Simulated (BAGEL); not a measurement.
**UHF/3-21G (density fitting with qzvpp-jkfit) run of SiCl2OF (SMILES [O][Si](F)(Cl)Cl)**

What is the vertical ionisation energy of SiCl2OF at UHF/3-21G (density fitting with qzvpp-jkfit)? 

The results are computed with BAGEL 1.2.2.

5 further runs of the same task are left out: 4 that didn't finish, 1 set aside as unsound or not needed.

## 1. Starting point

SiCl2OF: 5 atoms, total charge 0, spin state doublet. As SMILES, `[O][Si](F)(Cl)Cl`. Geometry: relaxed at PBE0-D4/def2-TZVP.

Bond lengths: O1–Si2 1.643 Å, Si2–F3 1.574 Å, Si2–Cl4 2.012 Å, Si2–Cl5 2.011 Å. Angles: O1–Si2–F3 113.3°, O1–Si2–Cl4 105.6°, O1–Si2–Cl5 107.2°, F3–Si2–Cl4 108.3°, F3–Si2–Cl5 107.9°, Cl4–Si2–Cl5 114.8°.

## 2. The energy at UHF/3-21G (density fitting with qzvpp-jkfit)

job.json

```json
{ "bagel": [

{
  "title": "molecule",
  "basis": "3-21g",
  "df_basis": "qzvpp-jkfit",
  "angstrom": "true",
  "geometry": [
    { "atom": "O", "xyz": [       1.205200,      -1.120900,       0.351000 ] },
    { "atom": "Si", "xyz": [       0.002000,      -0.037300,       0.071900 ] },
    { "atom": "F", "xyz": [      -0.944500,       0.175500,       1.311100 ] },
    { "atom": "Cl", "xyz": [      -1.088600,      -0.815800,      -1.428500 ] },
    { "atom": "Cl", "xyz": [       0.875700,       1.725000,      -0.347000 ] }
  ]
},

{
  "title": "uhf",
  "nopen": 1
},

{
  "title": "print",
  "file": "orbitals.molden",
  "orbitals": "true"
}

]}
```

On the command line:

```sh
$ BAGEL_NUM_THREADS=1 BAGEL job.json > job.out
```

The program printed:

```text
* using 1 threads per process

  ===============================================================
  ===============================================================

  *** Geometry ***

  { "atom" : "O", "xyz" : [      2.277498,     -2.118194,      0.663294 ] },
  { "atom" : "Si", "xyz" : [      0.003779,     -0.070487,      0.135871 ] },
  { "atom" : "F", "xyz" : [     -1.784846,      0.331647,      2.477620 ] },
  { "atom" : "Cl", "xyz" : [     -2.057156,     -1.541639,     -2.699474 ] },
  { "atom" : "Cl", "xyz" : [      1.654833,      3.259778,     -0.655735 ] },

  Number of auxiliary basis functions:      538

  Since a DF basis is specified, we compute 2- and 3-index integrals:
    o Being stored without compression. Storage requirement is 0.014 GB

  Number of basis functions:       57
  Number of electrons      :       65

    * METHOD: MOLECULE                             0.20

  *** Open-shell HF ***

  === Nuclear Repulsion ===
   367.6226267336

      * DIIS with orbital gradients will be used.

  === UHF iteration (3-21g) ===
      0      -1375.15381657          0.04916344           0.16
      1      -1375.33442334          0.03798881           0.16
      2      -1375.43149489          0.02113206           0.16
      3      -1375.46836869          0.00228944           0.16
      4      -1375.47118879          0.00047095           0.16
      5      -1375.47132344          0.00016030           0.14
      6      -1375.47135307          0.00007653           0.11
      7      -1375.47136293          0.00005600           0.16
      8      -1375.47136624          0.00004582           0.16
      9      -1375.47136875          0.00003232           0.16
     10      -1375.47136968          0.00001356           0.16
     11      -1375.47137027          0.00000576           0.16
     12      -1375.47137058          0.00000389           0.15
     13      -1375.47137073          0.00000321           0.11
     14      -1375.47137077          0.00000300           0.16
     15      -1375.47137079          0.00000292           0.16
[... 16 lines of this table left out ...]
     32      -1375.47137108          0.00000008           0.16
     33      -1375.47137108          0.00000007           0.15
     34      -1375.47137108          0.00000006           0.11
     35      -1375.47137108          0.00000003           0.15
     36      -1375.47137108          0.00000002           0.16
     37      -1375.47137108          0.00000001           0.16
     38      -1375.47137108          0.00000001           0.16
     39      -1375.47137108          0.00000001           0.16
    * SCF iteration converged.

    * S^2 (UHF) is 0.7535

    * Permanent dipole moment:
           (    0.009570,    -0.011832,    -0.059166) a.u.

    * METHOD: UHF                                  6.14

    * METHOD: PRINT                                0.01

  ===============================================================
```

Wall time 6.6 s (1 thread of Arm Neoverse V2, shared host); peak memory 0.1 GiB.

## 3. The singlet cation at the same level

input.json

```json
{ "bagel" : [

{
  "title" : "molecule",
  "basis" : "3-21g",
  "df_basis" : "qzvpp-jkfit",
  "angstrom" : true,
  "geometry" : [
    { "atom" : "O", "xyz" : [       1.205200,      -1.120900,       0.351000 ] },
    { "atom" : "Si", "xyz" : [       0.002000,      -0.037300,       0.071900 ] },
    { "atom" : "F", "xyz" : [      -0.944500,       0.175500,       1.311100 ] },
    { "atom" : "Cl", "xyz" : [      -1.088600,      -0.815800,      -1.428500 ] },
    { "atom" : "Cl", "xyz" : [       0.875700,       1.725000,      -0.347000 ] }
  ]
},

{
  "title" : "hf",
  "charge" : 1
},

{
  "title" : "print",
  "file" : "orbitals.molden",
  "orbitals" : true
}

]}
```

On the command line:

```sh
$ BAGEL_NUM_THREADS=1 BAGEL input.json > input.out
```

The program printed:

```text
* using 1 threads per process

  ===============================================================
  ===============================================================

  *** Geometry ***

  { "atom" : "O", "xyz" : [      2.277498,     -2.118194,      0.663294 ] },
  { "atom" : "Si", "xyz" : [      0.003779,     -0.070487,      0.135871 ] },
  { "atom" : "F", "xyz" : [     -1.784846,      0.331647,      2.477620 ] },
  { "atom" : "Cl", "xyz" : [     -2.057156,     -1.541639,     -2.699474 ] },
  { "atom" : "Cl", "xyz" : [      1.654833,      3.259778,     -0.655735 ] },

  Number of auxiliary basis functions:      538

  Since a DF basis is specified, we compute 2- and 3-index integrals:
    o Being stored without compression. Storage requirement is 0.014 GB

  Number of basis functions:       57
  Number of electrons      :       65

    * METHOD: MOLECULE                             0.21

  *** RHF ***

  === Nuclear Repulsion ===
   367.6226267336

      * DIIS with orbital gradients will be used.

  === RHF iteration (3-21g) ===
      0      -1374.68793304          0.02143455           0.08
      1      -1374.79094203          0.01898391           0.08
      2      -1374.88732348          0.00354563           0.08
      3      -1374.89766784          0.00335888           0.08
      4      -1374.90593317          0.00123703           0.07
      5      -1374.90947116          0.00047767           0.06
      6      -1374.91015812          0.00023518           0.05
      7      -1374.91031508          0.00010348           0.06
      8      -1374.91034086          0.00006808           0.08
      9      -1374.91034866          0.00002991           0.08
     10      -1374.91035032          0.00001405           0.08
     11      -1374.91035079          0.00001056           0.08
     12      -1374.91035108          0.00000787           0.08
     13      -1374.91035122          0.00000632           0.08
     14      -1374.91035132          0.00000539           0.08
     15      -1374.91035144          0.00000433           0.08
[... 20 lines of this table left out ...]
     36      -1374.91035199          0.00000007           0.05
     37      -1374.91035199          0.00000006           0.05
     38      -1374.91035199          0.00000005           0.07
     39      -1374.91035199          0.00000003           0.08
     40      -1374.91035199          0.00000002           0.08
     41      -1374.91035199          0.00000002           0.08
     42      -1374.91035199          0.00000001           0.08
     43      -1374.91035199          0.00000001           0.08
    * SCF iteration converged.

    * Permanent dipole moment:
           (   -1.026802,     0.923899,    -0.125544) a.u.

    * METHOD: HF                                   3.32

    * METHOD: PRINT                                0.01

  ===============================================================
```

It took 3.9 s on 1 thread of Arm Neoverse V2, shared host; peak memory 0.1 GiB.

## 4. Results

Level: UHF/3-21G (density fitting with qzvpp-jkfit).

```
                                          quantity           value
                     doublet SiCl2OF: total energy  -1375.47137 Eh
                    doublet SiCl2OF: dipole moment          0.16 D
                             doublet SiCl2OF: ⟨S²⟩           0.753
                      singlet cation: total energy  -1374.91035 Eh
                       singlet cation: HOMO energy       -19.73 eV
                       singlet cation: LUMO energy       -12.43 eV
                     singlet cation: HOMO–LUMO gap         7.31 eV
vertical ionisation energy (to the singlet cation)       15.266 eV
```

Removing an electron at fixed nuclei costs 15.27 eV (352 kcal/mol). Only the singlet of the ionised species was computed; a triplet could lie lower.
